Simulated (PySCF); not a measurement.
# C6H11NO: a tour of settings, part 2 of 2

PySCF 2.14.0. Atoms count from 0.

## Step 5: Excited states and response: B3LYP/def2-SVPD in benzene

The job: settings as JSON, then the geometry in Å.

```
{"job": {"kind": "uv", "xc": "B3LYP", "basis": "def2-SVPD", "solvent": "benzene", "nstates": 1, "ntriplets": 0, "tda": false, "scf": {"aux": "def2-qzvpp-jkfit", "conv": 1e-07}}, "charge": 0, "multiplicity": 1}
C      3.585710     0.025452     0.012315
N      2.720645     0.399673    -0.802482
C      1.410838     0.763073    -0.709625
O      1.047605     1.882286    -0.442944
C      0.491117    -0.353353    -1.189724
C     -0.968523    -0.069818    -0.846930
C     -1.260461    -0.249753     0.641098
C     -2.728318     0.010852     0.955238
H      3.406179    -0.104857     1.080542
H      4.581251    -0.194941    -0.353399
H      0.619126    -0.418644    -2.272998
H      0.820178    -1.301477    -0.758126
H     -1.199050     0.957020    -1.135483
H     -1.608444    -0.740239    -1.424680
H     -0.639078     0.441336     1.213199
H     -1.000159    -1.267871     0.944143
H     -3.365589    -0.672163     0.397013
H     -2.924321    -0.125992     2.015977
H     -2.998512     1.028667     0.684566
```

Level: TDDFT B3LYP/def2-SVPD, vertical, IEF-PCM benzene (non-equilibrium linear response), core orbitals frozen in the response.

Output:

```text
final grid: 148544 points
cycle   1  E = -364.8165198912  dE =  9.538e-01  |g| = 8.720e-01  |ddm| = 6.744e+00
cycle   2  E = -364.2191281012  dE =  5.974e-01  |g| = 1.894e+00  |ddm| = 4.163e+00
cycle   3  E = -364.9631997941  dE = -7.441e-01  |g| = 2.714e-01  |ddm| = 3.319e+00
cycle   4  E = -364.9784884434  dE = -1.529e-02  |g| = 1.074e-01  |ddm| = 6.332e-01
cycle   5  E = -364.9803026817  dE = -1.814e-03  |g| = 5.497e-02  |ddm| = 2.561e-01
cycle   6  E = -364.9809770351  dE = -6.744e-04  |g| = 7.620e-03  |ddm| = 9.290e-02
cycle   7  E = -364.9809900308  dE = -1.300e-05  |g| = 2.289e-03  |ddm| = 1.968e-02
cycle   8  E = -364.9809912826  dE = -1.252e-06  |g| = 5.535e-04  |ddm| = 4.471e-03
cycle   9  E = -364.9809913556  dE = -7.296e-08  |g| = 1.688e-04  |ddm| = 1.227e-03
converged SCF energy = -364.9809913556

Static polarisability (au): isotropic 96.100, principal 83.027 85.432 119.842

Singlet excitations
state   eV       nm        f      main configurations
  1   4.4405    279.2   0.00074   H->L 0.93
```

Wall time 27 s (1 thread of AMD EPYC 7R13, shared host); peak memory 1.1 GiB.

This run: HOMO -7.21 eV, LUMO -1.35 eV; lowest singlet 4.44 eV.

## Step 6: NMR shieldings: PW91/def2-SVPD

The job, as its differences from that of step 5:

```diff
@@ -1,2 +1,2 @@
-{"job": {"kind": "uv", "xc": "B3LYP", "basis": "def2-SVPD", "solvent": "benzene", "nstates": 1, "ntriplets": 0, "tda": false, "scf": {"aux": "def2-qzvpp-jkfit", "conv": 1e-07}}, "charge": 0, "multiplicity": 1}
+{"job": {"kind": "nmr", "xc": "PW91", "basis": "def2-SVPD", "pop": false}, "charge": 0, "multiplicity": 1}
 C      3.585710     0.025452     0.012315
```

With the program's defaults for keys left out, this is: GIAO PW91/def2-SVPD NMR shielding, non-relativistic, gas phase.

Output:

```text
coarse grid: 15488 points
cycle   1  E = -364.5273476869  dE =  8.122e-01  |g| = 9.712e-01  |ddm| = 6.861e+00
cycle   2  E = -361.4377808235  dE =  3.090e+00  |g| = 3.109e+00  |ddm| = 5.740e+00
cycle   3  E = -364.4603096544  dE = -3.023e+00  |g| = 1.041e+00  |ddm| = 5.544e+00
cycle   4  E = -364.7306988240  dE = -2.704e-01  |g| = 2.210e-01  |ddm| = 1.973e+00
cycle   5  E = -364.7169435136  dE =  1.376e-02  |g| = 3.446e-01  |ddm| = 9.139e-01
cycle   6  E = -364.7429033626  dE = -2.596e-02  |g| = 6.832e-02  |ddm| = 6.004e-01
cycle   7  E = -364.7439625964  dE = -1.059e-03  |g| = 2.505e-02  |ddm| = 1.428e-01
cycle   8  E = -364.7441067932  dE = -1.442e-04  |g| = 6.373e-03  |ddm| = 3.894e-02
cycle   9  E = -364.7441161588  dE = -9.366e-06  |g| = 2.277e-03  |ddm| = 1.620e-02
final grid: 148544 points
cycle  10  E = -364.8256001590  dE = -7.277e-05  |g| = 1.193e-02  |ddm| = 2.318e-01
cycle  11  E = -364.8255113749  dE =  8.878e-05  |g| = 2.294e-02  |ddm| = 5.334e-02
cycle  12  E = -364.8256232101  dE = -1.118e-04  |g| = 8.084e-03  |ddm| = 4.009e-02
cycle  13  E = -364.8256367553  dE = -1.355e-05  |g| = 6.196e-04  |ddm| = 9.757e-03
cycle  14  E = -364.8256368368  dE = -8.146e-08  |g| = 3.351e-04  |ddm| = 1.850e-03
cycle  15  E = -364.8256368593  dE = -2.252e-08  |g| = 1.416e-04  |ddm| = 9.076e-04
cycle  16  E = -364.8256368638  dE = -4.474e-09  |g| = 3.014e-05  |ddm| = 2.326e-04
cycle  17  E = -364.8256368640  dE = -2.192e-10  |g| = 7.522e-06  |ddm| = 5.499e-05
converged SCF energy = -364.8256368640

GIAO shielding tensors (ppm)
atom      isotropic    diamagn.    paramagn.     s11        s22        s33       span
  0 C       53.726     249.804    -196.078    -10.164     22.414    148.930    159.094
  1 N     -127.055     260.926    -387.981   -359.990   -150.260    129.086    489.075
  2 C       19.545     271.477    -251.932    -56.918     23.183     92.370    149.288
  3 O      -92.181     388.510    -480.691   -485.264   -134.781    343.503    828.767
  4 C      150.085     282.887    -132.802    131.510    143.362    175.384     43.875
  5 C      160.659     262.444    -101.785    147.213    156.895    177.868     30.655
  6 C      161.983     269.541    -107.557    145.939    164.863    175.149     29.210
  7 C      174.795     255.571     -80.776    164.155    169.007    191.224     27.069
  8 H       23.861      40.951     -17.090     22.245     23.096     26.243      3.998
  9 H       24.464      26.843      -2.379     23.299     24.621     25.471      2.172
 10 H       28.745      28.716       0.029     24.539     27.486     34.210      9.670
 11 H       29.787      37.569      -7.783     26.533     29.229     33.598      7.065
 12 H       29.556      35.041      -5.484     26.325     29.049     33.294      6.969
 13 H       30.517      35.963      -5.446     25.838     30.381     35.332      9.493
 14 H       30.141      44.856     -14.715     25.481     31.297     33.645      8.164
 15 H       30.801      40.802     -10.001     26.005     30.961     35.438      9.432
 16 H       30.941      25.368       5.573     27.249     29.145     36.429      9.180
 17 H       30.608      24.141       6.466     26.334     28.009     37.480     11.147
 18 H       30.743      29.109       1.634     26.835     29.264     36.131      9.296
```

Wall time 52 s (1 thread of AMD EPYC 7R13, shared host); peak memory 0.87 GiB.

In short: δ C2 170.2, C0 136.0, C4 39.6, C5 29.1, H8 7.94, H9 7.33 ppm.

## Step 7: Side by side: NMR shifts

Isotropic shieldings (ppm) of some atoms, chosen among heavy atoms and hydrogens apart, means over like atoms, with basis size and wall time:

| run | C4 | C5 | C6 | H9 | H16 | N1 | O3 | functions | time |
| --- | --- | --- | --- | --- | --- | --- | --- | --- | --- |
| PBE0/6-31++G** in chloroform | 158.3 | 169.6 | 171.5 | 24.35 | 30.84 | -105.1 | -60.9 | 210 | 63 s |
| PW91/def2-SVPD | 150.1 | 160.7 | 162.0 | 24.46 | 30.76 | -127.1 | -92.2 | 251 | 52 s |

## Step 8: Run by run: electronic excitations

Excitations and ground-state properties, with basis size and wall time:

| run | lowest singlet (eV) | brightest (eV) | f | gap (eV) | α (Å³) | μ (D) | functions | time |
| --- | --- | --- | --- | --- | --- | --- | --- | --- |
| PBE0/def2-SVPD | 4.41 | 7.40 | 0.083 | 6.20 | 12.49 | 3.46 | 251 | 40 s |
| B3LYP/def2-SVPD in benzene | 4.44 | 4.44 | 0.001 | 5.86 | 14.24 | 4.01 | 251 | 27 s |

## Step 9: Results

What follows sums up all 2 parts.

| quantity | value |
| --- | --- |
| shieldings of C, H (PBE0/6-31++G**, chloroform) | C2 22.3, C0 56.9, C4 158.3, C5 169.6, C6 171.5, C7 182.3, H8 23.9, H9 24.3 ppm and more |
| lowest singlet (PBE0/def2-SVPD) | 4.41 eV (281 nm), f = 0.001 |
| brightest single state of those computed | state 8, 7.40 eV, f = 0.083 |
| range of the shielding of O3 | -92.2 to -60.9 ppm |
| range of the lowest singlet | 4.41 to 4.44 eV |
| property runs in this session | 5, of which 0 failed and 1 gave unsound results |

In words: Single values in the summary come from the first sound run of each kind (PBE0/6-31++G**; PBE0/def2-SVPD), which need not be the best level. At PBE0/6-31++G**: Shielding is most anisotropic at O3 (span 767 ppm, paramagnetic term -461 ppm). The lowest singlet, at 4.41 eV, is HOMO→LUMO 0.90, HOMO−1→LUMO 0.09 and is dark; of the 12 states computed, the strongest absorption comes from state 8 at 7.40 eV (the last state computed absorbs too, and its partners may lie past the list). Across the 2 runs the shielding of O3 moves most, between -92.2 (PW91/def2-SVPD) and -60.9 ppm (PBE0/6-31++G** in chloroform). The lowest singlet runs from 4.41 eV (PBE0/def2-SVPD) to 4.44 eV (B3LYP/def2-SVPD in benzene), while the orbital gap spans 5.86 to 6.20 eV. The lowest state need not be the same one in every run. The runs solved for a few states only, so the brightest column depends on that window.
